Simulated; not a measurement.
# A free sheet of Si: band edges up the ladder, part 2 of 3

Aim: the band edges of a free sheet of Si at several levels of theory, all at one geometry, and what each level costs.

DFT PBE+D3(BJ), scalar-relativistic, plane waves, PAW. Earlier steps stand in the parts before. Steps at another level of theory say so in their titles or inputs.

## Step 5: Relaxing again with LDA

Contents of input.yaml:

```yaml
crystal:
  lattice:
    - [3.8472023568, 0.0, 0.0]
    - [-1.9236011784, 3.3317749745, 0.0]
    - [0.0, 0.0, 28.0]
  atoms:
    - { symbol: Si, position: [0.3333333333, 0.6666666667, 0.5084347959] }
    - { symbol: Si, position: [0.6666666667, 0.3333333333, 0.4915652041] }
  periodic: [true, true, false]
basis:
  ecutwfc: 420
kpoints:
  mp_grid: { grid: [15, 15, 1] }
hamiltonian:
  xc: lda
scf:
  occupations: { method: gaussian, width: 0.1 }
output:
  forces: true
  stress: true
  eigenvalues: true
  write_density: true
  write_potential: true
  elf: true
  volumetric_format: npy
relax:
  adjacent_minimum: "off"
  f_tol: 0.005
  max_steps: 50
  cell: { stress_2d_tol: 0.02 }
```

Run with:

```
$ dft run input.yaml --threads 1 --pin off --max-ram 2560MiB --backend cpu --events-out ev --progress --plain --runs-dir out
```

What it wrote:

```text
Warning: RAYON_NUM_THREADS=1 ignored (pool sized by the plan → 1); use --threads N
Engine: dft, x86_64-unknown-linux-gnu
Pseudopotentials: kind: paw
Pseudopotential: Si, paw, valence charge 4, recommended cutoff 420 eV (normal), Si.paw
Functional definition: SPW92
  exchange = slater_x
  correlation = pw_c
Crystal: 2 atoms, lattice volume = 358.904 Å³
Basis set: ecut = 420 eV, 6993 PW (Γ)
Bands: 8, of which v1, the nominal top of the filled ones, is band 4 counted from 1 (3 counted from 0)
Symmetry: 12 space group operations
Space group: P-3m1 (ITA 164), of the structure as read, at distance tolerance 7.1e-5 Å
k-points: 27 of 225
Non-local potential: Si, projectors of the file, l = 0: 2, l = 1: 2, l = 2: 2
PAW form: soft (Blöchl's): semilocal exchange-correlation on the pseudo side does not see the compensation charge
PAW frozen core: Si, regenerated for the run's functional, and the local potential with it (the file was generated under x = pbe(κ = 0.804, μ = 0.2195149727645171), c = pbe(β = 0.06672455060314922))
PAW one-centre angular grid: Si, 110 points (default); XC on 64 Gauss nodes
Initial density: superposition of atomic densities (neutral atoms: chi_scale 0, normalization atom), corrected by the library's trained network
Initial wavefunctions: pseudopotential atomic-orbital guess
Functional: x = slater, c = lda
SCF iter   1: F=—  HF=-1215.782931 eV  |F-HF|=—  |Δ(HF+E_count)|=         —  Δρ=1.38e-3  dr2=5.76e-3  ethr=1.77e-3  ⟨swp⟩=10.4  Hψ=2885  notcnv=0
preconditioner: auto → LDOS  [metal: Δε(μ)=0.000 eV  Ē_g=8.390 eV  σ=0.100 eV  W_gap=0.00  n_scr=12 (ndim 8)  ℏωp=5.5 eV  f_vac=0.805  D(μ)=0.20/eV (n_scr^D=2)  β→1.0]
SCF iter   2: F=—  HF=-1215.787119 eV  |F-HF|=—  |Δ(HF+E_count)|=   4.19e-3  Δρ=1.63e-4  dr2=3.11e-4  ethr=7.20e-5  ⟨swp⟩=3.0  Hψ=662  notcnv=0
SCF iter   3: F=—  HF=-1215.787021 eV  |F-HF|=—  |Δ(HF+E_count)|=   9.84e-5  Δρ=5.65e-5  dr2=1.84e-5  ethr=3.88e-6  ⟨swp⟩=3.2  Hψ=412  notcnv=0
SCF iter   4: F=—  HF=-1215.787031 eV  |F-HF|=—  |Δ(HF+E_count)|=   1.08e-5  Δρ=6.31e-6  dr2=1.35e-7  ethr=2.30e-7  ⟨swp⟩=2.6  Hψ=348  notcnv=0
iter 5 did not close the SCF: its close was put off for the readings that it lacked (scf_convergence_deferred on its scf_iter line)
SCF iter   5: F=-1215.787031 eV  HF=-1215.787031 eV  |F-HF|=2.92e-9  |Δ(HF+E_count)|=   8.77e-8  Δρ=9.74e-7  dr2=4.59e-9  ethr=1.69e-9  ⟨swp⟩=3.3  Hψ=419  notcnv=0
SCF iter   6: F=-1215.787031 eV  HF=-1215.787031 eV  |F-HF|=9.55e-11  |Δ(HF+E_count)|=   3.58e-9  Δρ=1.69e-7  dr2=6.27e-11  ethr=5.73e-11  ⟨swp⟩=14.5  Hψ=2361  notcnv=0
SCF 1 converged in 6 iterations: F = -1215.787031 eV  dr2 = 6.27e-11
relax step   1: F+E_penalty+E_count = -1215.78703145 eV  Δ(F+E_penalty+E_count) = +0.000e0 eV  max|allowed force component| = 1.044e-1 eV/Å  Δτ_max = 0.0000 Å  P = -0.799 N/m  Ω = 358.904 Å³  fix = [c, alpha, beta]  reactions: c +0.000 N/m  (6 SCF iters, dr2 threshold 1.00e-7 eV, accepted)
Crystal: 2 atoms, lattice volume = 356.204 Å³
Basis set: ecut = 420 eV, 6969 PW (Γ)
Initial density: handed on by an earlier stage of this run
Initial wavefunctions: those handed on with the density
iter 1 solved again at ethr=5.05e-6 eV; its pass at ethr=3.10e-3 eV (dr2=4.04e-4 eV) is discarded
SCF iter   1: F=—  HF=-1215.791402 eV  |F-HF|=—  |Δ(HF+E_count)|=         —  Δρ=2.73e-4  dr2=4.58e-4  ethr=5.05e-6  ⟨swp⟩=3.9  Hψ=2471  notcnv=0
preconditioner: auto → LDOS  [metal: Δε(μ)=0.000 eV  Ē_g=8.432 eV  σ=0.100 eV  W_gap=0.00  n_scr=12 (ndim 8)  ℏωp=5.6 eV  f_vac=0.790  D(μ)=0.20/eV (n_scr^D=2)  β→1.0]
SCF iter   2: F=—  HF=-1215.791238 eV  |F-HF|=—  |Δ(HF+E_count)|=   1.65e-4  Δρ=1.31e-4  dr2=1.20e-4  ethr=5.05e-6  ⟨swp⟩=2.2  Hψ=343  notcnv=0
SCF iter   3: F=—  HF=-1215.791209 eV  |F-HF|=—  |Δ(HF+E_count)|=   2.90e-5  Δρ=5.45e-6  dr2=1.10e-7  ethr=2.50e-9  ⟨swp⟩=18.4  Hψ=2761  notcnv=0
SCF iter   4: F=-1215.791209 eV  HF=-1215.791209 eV  |F-HF|=4.09e-9  |Δ(HF+E_count)|=   1.26e-7  Δρ=5.56e-7  dr2=1.13e-9  ethr=1.38e-9  ⟨swp⟩=10.2  Hψ=1638  notcnv=0
SCF 2 converged in 4 iterations: F = -1215.791209 eV  dr2 = 1.13e-9
relax step   2: F+E_penalty+E_count = -1215.79120886 eV  Δ(F+E_penalty+E_count) = -4.177e-3 eV  max|allowed force component| = 6.296e-2 eV/Å  Δτ_max = 0.0033 Å  P = -0.371 N/m  Ω = 356.204 Å³  energy of the carried Pulay correction = +9.067e-5 eV  fix = [c, alpha, beta]  reactions: c -0.000 N/m  (4 SCF iters, dr2 threshold 2.00e-7 eV, accepted)
Crystal: 2 atoms, lattice volume = 354.027 Å³
Basis set: ecut = 420 eV, 6933 PW (Γ)
iter 1 solved again at ethr=3.30e-6 eV; its pass at ethr=3.10e-3 eV (dr2=2.64e-4 eV) is discarded
SCF iter   1: F=—  HF=-1215.792741 eV  |F-HF|=—  |Δ(HF+E_count)|=         —  Δρ=2.49e-4  dr2=3.11e-4  ethr=3.30e-6  ⟨swp⟩=4.0  Hψ=2552  notcnv=0
preconditioner: auto → LDOS  [metal: Δε(μ)=0.000 eV  Ē_g=8.470 eV  σ=0.100 eV  W_gap=0.00  n_scr=12 (ndim 8)  ℏωp=5.6 eV  f_vac=0.791  D(μ)=0.20/eV (n_scr^D=2)  β→1.0]
SCF iter   2: F=—  HF=-1215.792631 eV  |F-HF|=—  |Δ(HF+E_count)|=   1.11e-4  Δρ=1.07e-4  dr2=7.71e-5  ethr=3.30e-6  ⟨swp⟩=2.1  Hψ=329  notcnv=0
SCF iter   3: F=—  HF=-1215.792618 eV  |F-HF|=—  |Δ(HF+E_count)|=   1.22e-5  Δρ=6.46e-6  dr2=1.53e-7  ethr=2.50e-9  ⟨swp⟩=18.9  Hψ=2845  notcnv=0
SCF iter   4: F=-1215.792618 eV  HF=-1215.792618 eV  |F-HF|=2.22e-9  |Δ(HF+E_count)|=   3.70e-8  Δρ=5.99e-7  dr2=1.54e-9  ethr=1.91e-9  ⟨swp⟩=10.1  Hψ=1621  notcnv=0
SCF 3 converged in 4 iterations: F = -1215.792618 eV  dr2 = 1.54e-9
relax step   3: F+E_penalty+E_count = -1215.79261840 eV  Δ(F+E_penalty+E_count) = -1.410e-3 eV  max|allowed force component| = 1.309e-2 eV/Å  Δτ_max = 0.0067 Å  P = +0.032 N/m  Ω = 354.027 Å³  energy of the carried Pulay correction = +1.642e-4 eV  fix = [c, alpha, beta]  reactions: c +0.000 N/m  (4 SCF iters, dr2 threshold 2.00e-7 eV, accepted)
Crystal: 2 atoms, lattice volume = 355.910 Å³
Basis set: ecut = 420 eV, 6945 PW (Γ)
iter 1 solved again at ethr=5.68e-6 eV; its pass at ethr=3.10e-3 eV (dr2=4.55e-4 eV) is discarded
SCF iter   1: F=—  HF=-1215.792430 eV  |F-HF|=—  |Δ(HF+E_count)|=         —  Δρ=2.33e-4  dr2=4.29e-4  ethr=5.68e-6  ⟨swp⟩=4.0  Hψ=2616  notcnv=0
preconditioner: auto → LDOS  [metal: Δε(μ)=0.000 eV  Ē_g=8.461 eV  σ=0.100 eV  W_gap=0.00  n_scr=12 (ndim 8)  ℏωp=5.6 eV  f_vac=0.792  D(μ)=0.20/eV (n_scr^D=2)  β→1.0]
SCF iter   2: F=—  HF=-1215.792285 eV  |F-HF|=—  |Δ(HF+E_count)|=   1.46e-4  Δρ=1.08e-4  dr2=8.62e-5  ethr=5.37e-6  ⟨swp⟩=2.1  Hψ=334  notcnv=0
SCF iter   3: F=—  HF=-1215.792256 eV  |F-HF|=—  |Δ(HF+E_count)|=   2.90e-5  Δρ=9.49e-6  dr2=5.43e-7  ethr=1.08e-6  ⟨swp⟩=2.9  Hψ=374  notcnv=0
SCF iter   4: F=—  HF=-1215.792270 eV  |F-HF|=—  |Δ(HF+E_count)|=   1.38e-5  Δρ=1.16e-6  dr2=3.41e-9  ethr=1.34e-10  ⟨swp⟩=16.3  Hψ=2666  notcnv=0
iter 5 did not close the SCF: its close was put off until two iterations running show no level that it waits for move by more than its bar (scf_convergence_deferred on its scf_iter line)
SCF iter   5: F=-1215.792270 eV  HF=-1215.792270 eV  |F-HF|=2.17e-9  |Δ(HF+E_count)|=   3.69e-8  Δρ=2.18e-7  dr2=1.03e-10  ethr=4.26e-11  ⟨swp⟩=8.1  Hψ=1393  notcnv=0
SCF iter   6: F=-1215.792270 eV  HF=-1215.792270 eV  |F-HF|=2.05e-12  |Δ(HF+E_count)|=   2.18e-9  Δρ=1.90e-8  dr2=1.63e-12  ethr=1.28e-12  ⟨swp⟩=7.0  Hψ=1178  notcnv=0
SCF 4 converged in 6 iterations: F = -1215.792270 eV  dr2 = 1.63e-12
relax step   4: F+E_penalty+E_count = -1215.79226978 eV  Δ(F+E_penalty+E_count) = +3.486e-4 eV  max|allowed force component| = 1.869e-2 eV/Å  Δτ_max = 0.0151 Å  P = -0.120 N/m  Ω = 355.910 Å³  energy of the carried Pulay correction = +1.006e-4 eV  fix = [c, alpha, beta]  (6 SCF iters, rejected (line search))
Crystal: 2 atoms, lattice volume = 354.507 Å³
iter 1 solved again at ethr=2.85e-6 eV; its pass at ethr=3.10e-3 eV (dr2=2.28e-4 eV) is discarded
SCF iter   1: F=—  HF=-1215.792765 eV  |F-HF|=—  |Δ(HF+E_count)|=         —  Δρ=1.65e-4  dr2=2.20e-4  ethr=2.85e-6  ⟨swp⟩=4.1  Hψ=2555  notcnv=0
preconditioner: auto → LDOS  [metal: Δε(μ)=0.000 eV  Ē_g=8.473 eV  σ=0.100 eV  W_gap=0.00  n_scr=12 (ndim 8)  ℏωp=5.6 eV  f_vac=0.791  D(μ)=0.20/eV (n_scr^D=2)  β→1.0]
SCF iter   2: F=—  HF=-1215.792688 eV  |F-HF|=—  |Δ(HF+E_count)|=   7.73e-5  Δρ=8.02e-5  dr2=4.75e-5  ethr=2.76e-6  ⟨swp⟩=2.1  Hψ=331  notcnv=0
SCF iter   3: F=—  HF=-1215.792672 eV  |F-HF|=—  |Δ(HF+E_count)|=   1.54e-5  Δρ=6.53e-6  dr2=2.41e-7  ethr=5.94e-7  ⟨swp⟩=2.9  Hψ=373  notcnv=0
SCF iter   4: F=—  HF=-1215.792688 eV  |F-HF|=—  |Δ(HF+E_count)|=   1.56e-5  Δρ=8.01e-7  dr2=1.75e-9  ethr=3.02e-9  ⟨swp⟩=3.0  Hψ=384  notcnv=0
SCF iter   5: F=—  HF=-1215.792688 eV  |F-HF|=—  |Δ(HF+E_count)|=   1.98e-8  Δρ=2.16e-7  dr2=1.14e-10  ethr=2.19e-11  ⟨swp⟩=3.4  Hψ=424  notcnv=0
SCF iter   6: F=—  HF=-1215.792688 eV  |F-HF|=—  |Δ(HF+E_count)|=  9.51e-10  Δρ=2.25e-8  dr2=3.73e-12  ethr=1.42e-12  ⟨swp⟩=2.8  Hψ=366  notcnv=0
SCF iter   7: F=-1215.792688 eV  HF=-1215.792688 eV  |F-HF|=9.09e-13  |Δ(HF+E_count)|=  2.27e-13  Δρ=7.28e-9  dr2=2.14e-13  ethr=1.00e-12  ⟨swp⟩=10.3  Hψ=1459  notcnv=0
SCF 5 converged in 7 iterations: F = -1215.792688 eV  dr2 = 2.14e-13
relax step   5: F+E_penalty+E_count = -1215.79268781 eV  Δ(F+E_penalty+E_count) = -6.942e-5 eV  max|allowed force component| = 4.473e-4 eV/Å  Δτ_max = 0.0049 Å  P = +0.005 N/m  Ω = 354.507 Å³  energy of the carried Pulay correction = +1.480e-4 eV  fix = [c, alpha, beta]  reactions: c +0.000 N/m  (7 SCF iters, accepted)
Initial wavefunctions: pseudopotential atomic-orbital guess (no wavefunctions were taken with the density)
iter 1 solved again at ethr=8.37e-7 eV; its pass at ethr=3.10e-3 eV (dr2=6.70e-5 eV) is discarded
SCF iter   1: F=—  HF=-1215.792534 eV  |F-HF|=—  |Δ(HF+E_count)|=         —  Δρ=4.30e-6  dr2=6.17e-9  ethr=8.37e-7  ⟨swp⟩=4.9  Hψ=3758  notcnv=0
eigensolver tolerance schedule: the retry pair's looser diagonalisation over-reported the residual by 10845.23 of it (diagonalisation noise at an unbounded share of the residual, at the tolerance the schedule requests for it); recorded, not acted on — ethr = c·dr2/N_el stays at c = 1.0e-1
preconditioner: auto → LDOS  [metal: Δε(μ)=0.000 eV  Ē_g=8.467 eV  σ=0.100 eV  W_gap=0.00  n_scr=12 (ndim 8)  ℏωp=5.6 eV  f_vac=0.791  D(μ)=0.20/eV (n_scr^D=2)  β→1.0]
SCF iter   2: F=—  HF=-1215.792550 eV  |F-HF|=—  |Δ(HF+E_count)|=   1.61e-5  Δρ=6.50e-7  dr2=1.24e-9  ethr=7.72e-11  ⟨swp⟩=5.3  Hψ=626  notcnv=0
SCF iter   3: F=—  HF=-1215.792550 eV  |F-HF|=—  |Δ(HF+E_count)|=  3.02e-10  Δρ=1.15e-7  dr2=2.17e-11  ethr=1.54e-11  ⟨swp⟩=2.9  Hψ=336  notcnv=0
SCF iter   4: F=-1215.792550 eV  HF=-1215.792550 eV  |F-HF|=1.59e-12  |Δ(HF+E_count)|=  4.46e-11  Δρ=1.18e-8  dr2=1.11e-12  ethr=1.00e-12  ⟨swp⟩=14.9  Hψ=1835  notcnv=0
SCF 6 converged in 4 iterations: F = -1215.792550 eV  dr2 = 1.11e-12
relax step   6: F+E_penalty+E_count = -1215.79255040 eV  Δ(F+E_penalty+E_count) = +1.374e-4 eV  max|allowed force component| = 4.167e-4 eV/Å  Δτ_max = 0.0000 Å  P = +0.003 N/m  Ω = 354.507 Å³  fix = [c, alpha, beta]  reactions: c +0.000 N/m  stress off target by 2.68e-3 N/m on what of the cell is left free  SCF on the basis re-selected at this cell (its energy is not comparable with the rows above)  (4 SCF iters)
basis re-selected at this cell: Δ(F+E_penalty+E_count) = +1.374e-4 eV, ΔP = -0.002 N/m vs the last step (what re-selecting the basis moved, of the pressure what is left beyond the Pulay correction that the steps carried, after the strain that the cell walked since its last selection, with what the two solves' SCF thresholds leave and, on support functions, any second-order correction that the steps lacked; it is no measure of the basis error at this ecutwfc). This SCF's stress stands 2.68e-3 N/m from its target on what of the cell is left free (relax.cell.stress_2d_tol is 2.00e-2 N/m) and its largest allowed force component is 4.17e-4 eV/Å (relax.f_tol is 5.00e-3 eV/Å): within both
WARN: The output density's exchange-correlation potential varies sharply where the density is thin. Do not read a vacuum level from v_tot or v_xc, or from such a field of the output density. On a cell that repeats whose density bears no net charge and no dipole along the vacuum's axis use v_es (v_loc + v_h of the components); under efield.dipole_correction with no amplitude use v_es + v_field, which holds any external_charges[].barrier, or the levels of the report's work_function block, which leave it out; under a non-zero efield.amplitude the vacuum is tilted and has no level; on a cell that repeats and bears such a dipole with no correction it is tilted too, and efield.dipole_correction with no amplitude gives each side of its ramp a level where efield: is served; in a cell that repeats whose density bears a net charge (total_charge, or a fill off its count) it is curved and has none; of a slab under crystal.periodic whose density bears no net charge use v_es, which has a level on each side, short of where the two are joined; of another it falls or rises all the way out and has none; of a slab beside external_charges read slab_vacuum_level instead, which it has where they leave it neutral. The grid or the basis barely resolves most such structure, and the values can differ between equally converged runs; as a rule a tighter scf.convergence.dr2_threshold does not remove it. Where the density itself ripples (under the LDA too) a higher basis.ecutwfc lessens it. The files hold the spikes' plane waves up to the density's cutoff. Files: v_tot_of_output_density and the like, and their columns of v_z.tsv (output.write_potential); v_xc_of_output_density and the like, and their columns of v_comp_z.tsv (output.write_potential_components). Measured: with its Gaussian average of σ = 0.25 Å subtracted twice, the exchange-correlation potential is over 0.1 eV at 52 of the grid points where the equally averaged density (valence and model cores) is under 1e-3 e/Å³, and 0.256 eV at the most among them, at an averaged density of 3.2e-5 e/Å³. The input density's (outcome.potential() and, of a run that writes arrays, v_tot and v_xc) is over 0.1 eV, so measured, at 52 points of its own thin density, 0.256 eV at the most. See output.write_potential in the manual, Limitations
SCF converged after 4 iterations
Free energy (F): -1215.792550 eV
Harris-Foulkes:  -1215.792550 eV  (|F-HF|=1.59e-12)
Internal energy: -1215.791547 eV  (E = F + TS)
E sigma→0 (E₀):  -1215.792049 eV
Entropy (-TS):   -0.001003 eV (-0.502 meV/atom)
Fermi energy:    -4.754271 eV
--- Per-component energies (eV) ---
  E_band       = -78.035034
  E_kinetic    = 78.700965
  E_local      = -2914.309318  (includes V_loc(G=0)·N_el)
  E_nonlocal   = 54.745612
  E_hartree    = 1400.169322
  E_xc         = -107.858281
  E_vxc        = -91.906037  (∫ρ·V_xc dr)
  E_paw        = -972.153481  (= ΣΔE_a)
  E_vpaw       = -5.604885  (= ΣTr[D̂ρ^β])
  E_aug_tail   = 0.000012  (compensation charges beyond the density's cutoff)
  E_ewald      = 1244.744960
  E_core_change = 0.168661  (= ΣΔE_core)
  E_smearing   = -0.001003  (= −TS)
  E_closure    = -0.000000  (closes the sum)
  Σ components = -1215.792550   (vs F -1215.792550, Δ=0.00e0)
--- Forces (eV/Å), atoms counted from 1 ---
  atom   1  Si    -0.00000000    -0.00000000    -0.00041668
  atom   2  Si     0.00000000     0.00000000     0.00041668
  max |Σ_I F_I| component: 1.85e-17 eV/Å
--- 2D stress c σ (N/m, compression-positive) ---
        0.002680      -0.000000       0.000000
        0.000000       0.002680      -0.000000
        0.000000      -0.000000       0.000000
  P = ½ c Tr σ = 0.0027 N/m
--- Band table (eV; the first three rows and the last of 27) ---
  k-point 0: bands = ["-15.9870", "-8.0141", "-5.9895", "-5.9895", "-2.6976", "-2.2422", "-1.7680", "-1.7680"]
  k-point 1: bands = ["-15.9338", "-7.9718", "-6.4075", "-6.0881", "-2.4041", "-2.2023", "-1.7451", "-1.5674"]
  k-point 2: bands = ["-15.7748", "-7.8971", "-7.2457", "-6.3334", "-2.4542", "-2.0954", "-1.0433", "-1.0181"]
  k-point 26: bands = ["-12.6424", "-12.6424", "-9.3573", "-4.7543", "-4.7543", "-0.8669", "0.8400", "1.4238"]
--- Relaxed structure (5 steps of the walk, 4 accepted, 1 SCFs on fresh bases) ---
  F+E_penalty+E_count = -1215.79255040 eV   max|allowed force component| = 4.167e-4 eV/Å   (the final SCF, on the basis selected at the relaxed cell)
  cell:  # Å, volume = 354.5070 Å³
    - [3.823561700291691, 1.1121277178701244e-33, -6.824543527351735e-129]
    - [-1.9117808501458455, 3.311301565389827, 9.86183569519699e-128]
    - [-4.966913643826378e-128, 8.001051708712773e-127, 28.0]
  atoms:
    - { symbol: Si, position: [0.33333333333333326, 0.6666666666666665, 0.5079031526457686] }
    - { symbol: Si, position: [0.6666666666666666, 0.33333333333333326, 0.4920968473542313] }
```

It took 42 s on 1 thread of Intel Xeon at 2.70GHz, shared host; peak memory 0.5 GiB.

The steps of the relaxation:

```csv
step,E - E(step 1) (eV/cell),largest force component (eV/Å),pressure (GPa),volume (Å³)
1,0.0000,0.1044,n/a,358.90
2,-0.0042,0.0630,n/a,356.20
3,-0.0056,0.0131,n/a,354.03
4,-0.0052,0.0187,n/a,355.91
5,-0.0057,0.0004,n/a,354.51
6,-0.0055,0.0004,n/a,354.51
```

Step 1 is the start. Step 6 repeats the geometry before it on a plane-wave basis chosen anew for that cell, so its energy need not be comparable with the rows above. Step 4 was tried and not accepted.

|  | before | after | change |
| --- | --- | --- | --- |
| a (Å) | 3.847 | 3.824 | -0.6 % |
| b (Å) | 3.847 | 3.824 | -0.6 % |
| shortest distance (Å) | 2.271 | 2.251 | -0.9 % |
| space group (0.01 Å) | P-3m1 | P-3m1 | same |

The run keeps the 12 symmetry operations of the start, so it could not have lowered the symmetry.

(Part 2 of 3 ends here.)
